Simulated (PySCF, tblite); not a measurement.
**C₃H₉FSeSi₃: geometry, infrared bands and NMR shifts**

Wanted: the infrared bands and NMR shifts of C₃H₉FSeSi₃ (`C#C[SiH2][C@@H](F)[SiH2][Se][SiH3]`), by calculation.

Computed with tblite 0.8.0 and PySCF 2.14.0, with density-fitted response routines of our own, on a single molecule in the gas phase. Atoms are numbered from 0 throughout.

### 1 The molecule as given

17 atoms, charge 0, multiplicity 1; geometry from: force field or distance geometry start.

Bonds of the start (Å): C0–C1 1.20, C1–Si2 1.82, Si2–C3 1.86, C3–F4 1.40, C3–Si5 1.87, Si5–Se6 2.29, Se6–Si7 2.29, C0–H8 1.06, Si2–H9 1.48, Si2–H10 1.48, C3–H11 1.11, Si5–H12 1.46, Si5–H13 1.48, Si7–H14 1.46, Si7–H15 1.46, Si7–H16 1.47.

### 2 Relaxing the molecule with GFN2-xTB

Job settings and geometry (Å):

```
{"job": {"kind": "relax", "xc": "GFN2-xTB", "basis": "xTB"}, "charge": 0, "multiplicity": 1}
C     -1.592000     2.484000     0.373300
C     -1.768700     1.301100     0.457800
Si    -1.994800    -0.501600     0.612800
C     -0.351700    -1.353400     0.742200
F     -0.553800    -2.645800     1.228200
Si     0.489900    -1.454800    -0.920500
Se     0.896900     0.616200    -1.811800
Si     2.315600     1.159300    -0.096600
H     -1.450300     3.528500     0.292700
H     -2.792700    -0.771000     1.827100
H     -2.740000    -1.003500    -0.563400
H      0.287400    -0.815200     1.470200
H     -0.364700    -2.210700    -1.833800
H      1.775800    -2.168400    -0.770200
H      3.288600     0.086400     0.095000
H      3.009300     2.404400    -0.418600
H      1.538200     1.356700     1.137500
```

Run with:

```
$ OMP_NUM_THREADS=1 python probes_run.py task.json out
```

One launch serves the whole session: the jobs run in the order shown.

Log:

```text
step      E/eV     max force
  0    -654.89750    2.038
  1    -654.97620    0.905
  2    -654.99099    2.118
  3    -655.01804    0.628
  4    -655.03144    0.392
  5    -655.04891    0.199
  6    -655.05388    0.181
  7    -655.05724    0.148
  8    -655.06091    0.149
  9    -655.06601    0.198
 10    -655.07113    0.179
 11    -655.07477    0.152
 12    -655.07711    0.127
 13    -655.07935    0.136
 14    -655.08228    0.170
 15    -655.08593    0.184
 16    -655.08947    0.187
 17    -655.09207    0.126
 18    -655.09402    0.106
 19    -655.09574    0.114
 20    -655.09735    0.146
 21    -655.09901    0.150
 22    -655.10077    0.133
 23    -655.10255    0.121
 24    -655.10417    0.125
 25    -655.10545    0.117
 26    -655.10635    0.092
 27    -655.10711    0.068
 28    -655.10787    0.081
 29    -655.10849    0.076
 30    -655.10888    0.047
 31    -655.10914    0.039
 32    -655.10939    0.048
 33    -655.10971    0.067
 34    -655.11012    0.066
 35    -655.11054    0.045
 36    -655.11089    0.045
 37    -655.11120    0.036
 38    -655.11146    0.043
 39    -655.11168    0.033
 40    -655.11187    0.037
 41    -655.11208    0.032
 42    -655.11232    0.036
 43    -655.11256    0.035
 44    -655.11271    0.027
 45    -655.11280    0.024
 46    -655.11290    0.028
 47    -655.11303    0.031
 48    -655.11315    0.025
 49    -655.11323    0.020
 50    -655.11327    0.013
 51    -655.11331    0.019
 52    -655.11336    0.024
 53    -655.11345    0.028
 54    -655.11354    0.025
 55    -655.11361    0.021
 56    -655.11367    0.018
 57    -655.11373    0.022
 58    -655.11377    0.016
 59    -655.11380    0.014
 60    -655.11384    0.020
 61    -655.11391    0.032
 62    -655.11403    0.051
 63    -655.11419    0.056
 64    -655.11434    0.037
 65    -655.11442    0.018
 66    -655.11447    0.018
 67    -655.11455    0.032
 68    -655.11468    0.048
 69    -655.11484    0.044
 70    -655.11493    0.019
 71    -655.11495    0.011
 72    -655.11497    0.012
 73    -655.11500    0.020
 74    -655.11505    0.029
 75    -655.11512    0.028
 76    -655.11518    0.016
 77    -655.11521    0.016
 78    -655.11523    0.014
 79    -655.11527    0.020
 80    -655.11533    0.028
 81    -655.11541    0.025
 82    -655.11546    0.015
 83    -655.11549    0.015
 84    -655.11551    0.013
 85    -655.11555    0.018
 86    -655.11562    0.025
 87    -655.11570    0.022
 88    -655.11576    0.016
 89    -655.11579    0.008
```

Step by step: (not every step is listed)

```csv
step,energy from step 0 (eV),largest force (eV/Å)
0,0.0000,2.0377
1,-0.0787,0.9054
2,-0.0935,2.1185
3,-0.1205,0.6276
4,-0.1339,0.3923
5,-0.1514,0.1995
6,-0.1564,0.1805
7,-0.1597,0.1481
8,-0.1634,0.1495
15,-0.1884,0.1837
22,-0.2033,0.1326
29,-0.2110,0.0756
36,-0.2134,0.0453
43,-0.2151,0.0349
50,-0.2158,0.0134
57,-0.2162,0.0218
64,-0.2168,0.0373
71,-0.2174,0.0115
78,-0.2177,0.0136
84,-0.2180,0.0129
85,-0.2180,0.0184
86,-0.2181,0.0248
87,-0.2182,0.0222
88,-0.2183,0.0156
89,-0.2183,0.0083
```

Close pairs (by a distance rule), those that changed most:

```csv
bond,before (Å),after (Å),change (Å)
Si2–C3,1.855,1.931,+0.076
C3–Si5,1.866,1.916,+0.050
C1–Si2,1.823,1.847,+0.023
Si2–H10,1.480,1.464,-0.016
Si5–H13,1.478,1.463,-0.016
Si2–H9,1.478,1.465,-0.013
Si7–H16,1.472,1.459,-0.012
C3–H11,1.108,1.097,-0.011
```

The final coordinates are the input of the step that follows.

### 3 Harmonic vibrations with GFN2-xTB

Job settings and geometry (Å):

```
{"job": {"kind": "ir", "xc": "GFN2-xTB", "basis": "xTB"}, "charge": 0, "multiplicity": 1}
C     -1.493223     2.445967     0.366750
C     -1.747820     1.277588     0.494423
Si    -2.127849    -0.519807     0.682806
C     -0.418722    -1.418372     0.677880
F     -0.624154    -2.722951     1.145923
Si     0.507726    -1.573442    -0.991949
Se     1.107602     0.496895    -1.754513
Si     2.357503     1.322877    -0.032342
H     -1.266409     3.466714     0.246921
H     -2.753181    -0.766495     1.984184
H     -2.931111    -1.010808    -0.438500
H      0.239077    -0.955142     1.423803
H     -0.367852    -2.113835    -2.024190
H      1.718828    -2.373172    -0.809415
H      3.328504     0.305862     0.361087
H      2.998505     2.504942    -0.587726
H      1.465579     1.645209     1.076924
```

Log:

```text
mode    cm-1     km/mol
  1      15.9      1.34
  2      44.7      1.84
  3      47.6      1.07
  4      64.4      1.32
  5      78.0      1.89
  6      87.5      1.99
  7     104.6      2.58
  8     178.5      4.05
  9     212.3      1.20
 10     227.8      5.51
 11     254.7     13.67
 12     298.2      2.26
 13     358.3     36.72
 14     384.6     40.06
 15     437.1     20.61
 16     465.7     53.03
 17     512.1     25.74
 18     519.1     13.89
 19     528.6     22.51
 20     547.1     14.68
 21     636.1    122.41
 22     652.6     36.09
 23     670.2    279.66
 24     682.0     97.54
 25     685.9     21.93
 26     733.3    389.77
 27     744.6     50.15
 28     747.1    571.73
 29     752.1    370.80
 30     768.2    286.91
 31     775.7    183.73
 32     810.3     38.30
 33     977.1     38.35
 34    1064.7     38.71
 35    1253.1      8.05
 36    2207.6     33.48
 37    2249.4    280.00
 38    2257.4    164.02
 39    2259.4    214.15
 40    2284.2    291.60
 41    2291.0    198.26
 42    2309.1    311.42
 43    2335.2    175.39
 44    2883.4     39.27
 45    3354.8      0.15
```

Which atoms move in the most intense modes:

```csv
cm⁻¹,km/mol,atoms
670,279.7,"H12 29 %, H13 28 %, Si5 10 %"
733,389.8,"Si2 29 %, H9 16 %, H10 14 %"
747,571.7,"H15 38 %, H14 34 %, H16 14 %"
752,370.8,"H15 35 %, H14 19 %, H16 14 %, H10 11 %"
768,286.9,"H9 32 %, H10 31 %"
2249,280.0,"H10 44 %, H9 40 %, H13 10 %"
2284,291.6,H14 90 %
2309,311.4,H12 92 %
```

### 4 Shielding tensors: PBE0/pcSseg-1

The job, as its differences from that of step 3:

```diff
@@ -1,2 +1,2 @@
-{"job": {"kind": "ir", "xc": "GFN2-xTB", "basis": "xTB"}, "charge": 0, "multiplicity": 1}
+{"job": {"kind": "nmr", "xc": "PBE0", "basis": "pcSseg-1"}, "charge": 0, "multiplicity": 1}
 C     -1.493223     2.445967     0.366750
```

With the program's defaults for keys left out, this is: GIAO PBE0/pcSseg-1 NMR shielding, non-relativistic, gas phase.

Log:

```text
coarse grid: 69656 points
cycle   1  E = -3488.2990729527  dE = -4.841e-01  |g| = 8.344e-01  |ddm| = 3.988e+00
cycle   2  E = -3488.2824174892  dE =  1.666e-02  |g| = 7.451e-01  |ddm| = 1.068e+00
cycle   3  E = -3488.3618473869  dE = -7.943e-02  |g| = 2.267e-01  |ddm| = 6.157e-01
cycle   4  E = -3488.3692268009  dE = -7.379e-03  |g| = 4.941e-02  |ddm| = 1.365e-01
cycle   5  E = -3488.3696040614  dE = -3.773e-04  |g| = 2.341e-02  |ddm| = 5.344e-02
cycle   6  E = -3488.3697320264  dE = -1.280e-04  |g| = 7.086e-03  |ddm| = 1.892e-02
cycle   7  E = -3488.3697442790  dE = -1.225e-05  |g| = 1.159e-03  |ddm| = 6.071e-03
cycle   8  E = -3488.3697445498  dE = -2.708e-07  |g| = 2.388e-04  |ddm| = 1.277e-03
final grid: 142432 points
cycle   9  E = -3488.3697450100  dE = -6.501e-08  |g| = 3.429e-04  |ddm| = 2.506e-03
cycle  10  E = -3488.3697449617  dE =  4.838e-08  |g| = 5.520e-04  |ddm| = 8.244e-04
cycle  11  E = -3488.3697450369  dE = -7.528e-08  |g| = 1.215e-04  |ddm| = 4.967e-04
cycle  12  E = -3488.3697450405  dE = -3.527e-09  |g| = 1.639e-05  |ddm| = 9.263e-05
cycle  13  E = -3488.3697450405  dE = -5.457e-11  |g| = 4.818e-06  |ddm| = 1.701e-05
converged SCF energy = -3488.3697450405

GIAO shielding tensors (ppm)
atom      isotropic    diamagn.    paramagn.     s11        s22        s33       span
  0 C       77.635     261.616    -183.981     -6.761     -3.262    242.926    249.687
  1 C      101.997     261.073    -159.076      3.157     14.613    288.222    285.065
  2 Si     418.054     880.180    -462.126    387.080    425.012    442.071     54.991
  3 C      104.996     256.910    -151.914     52.290     73.877    188.822    136.532
  4 F      470.914     472.452      -1.538    435.539    470.511    506.692     71.153
  5 Si     381.234     880.204    -498.970    356.757    372.919    414.027     57.270
  6 Se    2379.062    3006.223    -627.161   2264.357   2371.459   2501.371    237.013
  7 Si     410.192     881.233    -471.042    370.843    402.645    457.088     86.245
  8 H       29.756      33.876      -4.120     24.148     25.979     39.141     14.993
  9 H       26.983      27.141      -0.158     23.603     24.853     32.491      8.888
 10 H       27.106      28.174      -1.068     24.417     25.215     31.687      7.270
 11 H       26.280      34.094      -7.814     23.397     24.386     31.058      7.661
 12 H       26.708      29.243      -2.536     23.036     24.631     32.456      9.419
 13 H       26.321      28.844      -2.524     21.801     24.686     32.475     10.674
 14 H       26.917      29.748      -2.831     22.878     24.431     33.443     10.564
 15 H       27.127      29.776      -2.648     22.828     24.389     34.165     11.337
 16 H       26.710      32.027      -5.316     21.828     26.568     31.734      9.906
```

It took 51 s on 1 thread of Intel Xeon Platinum 8488C, shared host; peak memory 1.1 GiB.

The references, computed at this level on geometries of the same kind, shield at (ppm): 1H TMS 31.72, 13C TMS 186.9, 29Si TMS 349.2, 19F CFCl3 170.9, 77Se Me2Se 1758. Their shielding less the atom's gives the shift. The references are single molecules in the gas phase, so shifts against H2O, NH3, PH3, H3PO4 or CFCl3 are not on the usual liquid scales and can be off by tens of ppm. Atoms listed in one row are averaged.

```csv
atoms,environment,σ (ppm),δ (ppm)
C0,terminal alkyne carbon,77.6,109.3
C1,alkyne carbon,102.0,84.9
C3,sp3 CH bonded to F and 2 Si,105.0,81.9
H11,hydrogen on an sp3 CH bonded to F and 2 Si,26.28,5.44
H13,"hydrogen on a silicon bonded to C, Se",26.32,5.40
H12,"hydrogen on a silicon bonded to C, Se",26.71,5.01
"H14, H15, H16",hydrogen on a silicon bonded to Se,26.92,4.80
H9,hydrogen on a silicon bonded to 2 C,26.98,4.73
H10,hydrogen on a silicon bonded to 2 C,27.11,4.61
H8,hydrogen on a terminal alkyne carbon,29.76,1.96
Si5,"silicon bonded to C, Se, 2 H",381.2,-32.1
Si7,"silicon bonded to Se, 3 H",410.2,-61.0
Si2,"silicon bonded to 2 C, 2 H",418.1,-68.9
F4,fluorine on an sp3 carbon,470.9,-300.0
Se6,selenium bonded to 2 Si,2379,-621
```

The run also stored atomic charges by several schemes (e):

```csv
atoms,Mulliken,IAO,Hirshfeld,ESP fit
C0,-0.18,-0.17,-0.07,-0.31
C1,-0.18,-0.33,-0.16,-0.20
Si2,0.71,0.78,0.36,0.44
C3,-0.37,-0.36,-0.11,-0.02
F4,-0.34,-0.32,-0.12,-0.23
Si5,0.64,0.63,0.29,0.24
Se6,-0.61,-0.34,-0.13,-0.29
Si7,0.48,0.49,0.28,0.27
```

Mayer bond orders: C0–C1 2.54, C1–Si2 0.92, Si2–C3 0.86, C3–F4 0.78, C3–Si5 0.86, Si5–Se6 0.93, Se6–Si7 0.93.

### 5 Results

```
                                                              quantity                                         value
                             strongest single infrared mode (GFN2-xTB)                          747 cm⁻¹, 572 km/mol
                                          zero-point energy (GFN2-xTB)                                 59.7 kcal/mol
                                13C shifts against TMS (PBE0/pcSseg-1)                         109.3, 84.9, 81.9 ppm
1H shifts against TMS (PBE0/pcSseg-1, means over atoms taken as alike)  5.44, 5.40, 5.01, 4.80, 4.73, 4.61, 1.96 ppm
                               29Si shifts against TMS (PBE0/pcSseg-1)                       -32.1, -61.0, -68.9 ppm
                              19F shifts against CFCl3 (PBE0/pcSseg-1)                                    -300.0 ppm
                             77Se shifts against Me2Se (PBE0/pcSseg-1)                                      -621 ppm
```

The optimisation took 89 steps and gained 0.218 eV; among the close pairs (by a distance rule), Si2–C3 changed most, from 1.855 to 1.931 Å. All 45 modes are real, so the xTB geometry is a minimum. Unscaled tight-binding wavenumbers are off by several per cent, some by more. Its intensities can rank the bands wrongly. The most deshielded hydrogen is H11 (hydrogen on an sp3 CH bonded to F and 2 Si), at 5.44 ppm: its carbon carries F, which withdraws density. At PBE0/pcSseg-1: The widest tensor belongs to C1: span 285 ppm, with a paramagnetic part of -159 ppm. Spin-orbit coupling is left out, which matters for shieldings and couplings at and beside the heavy atoms.
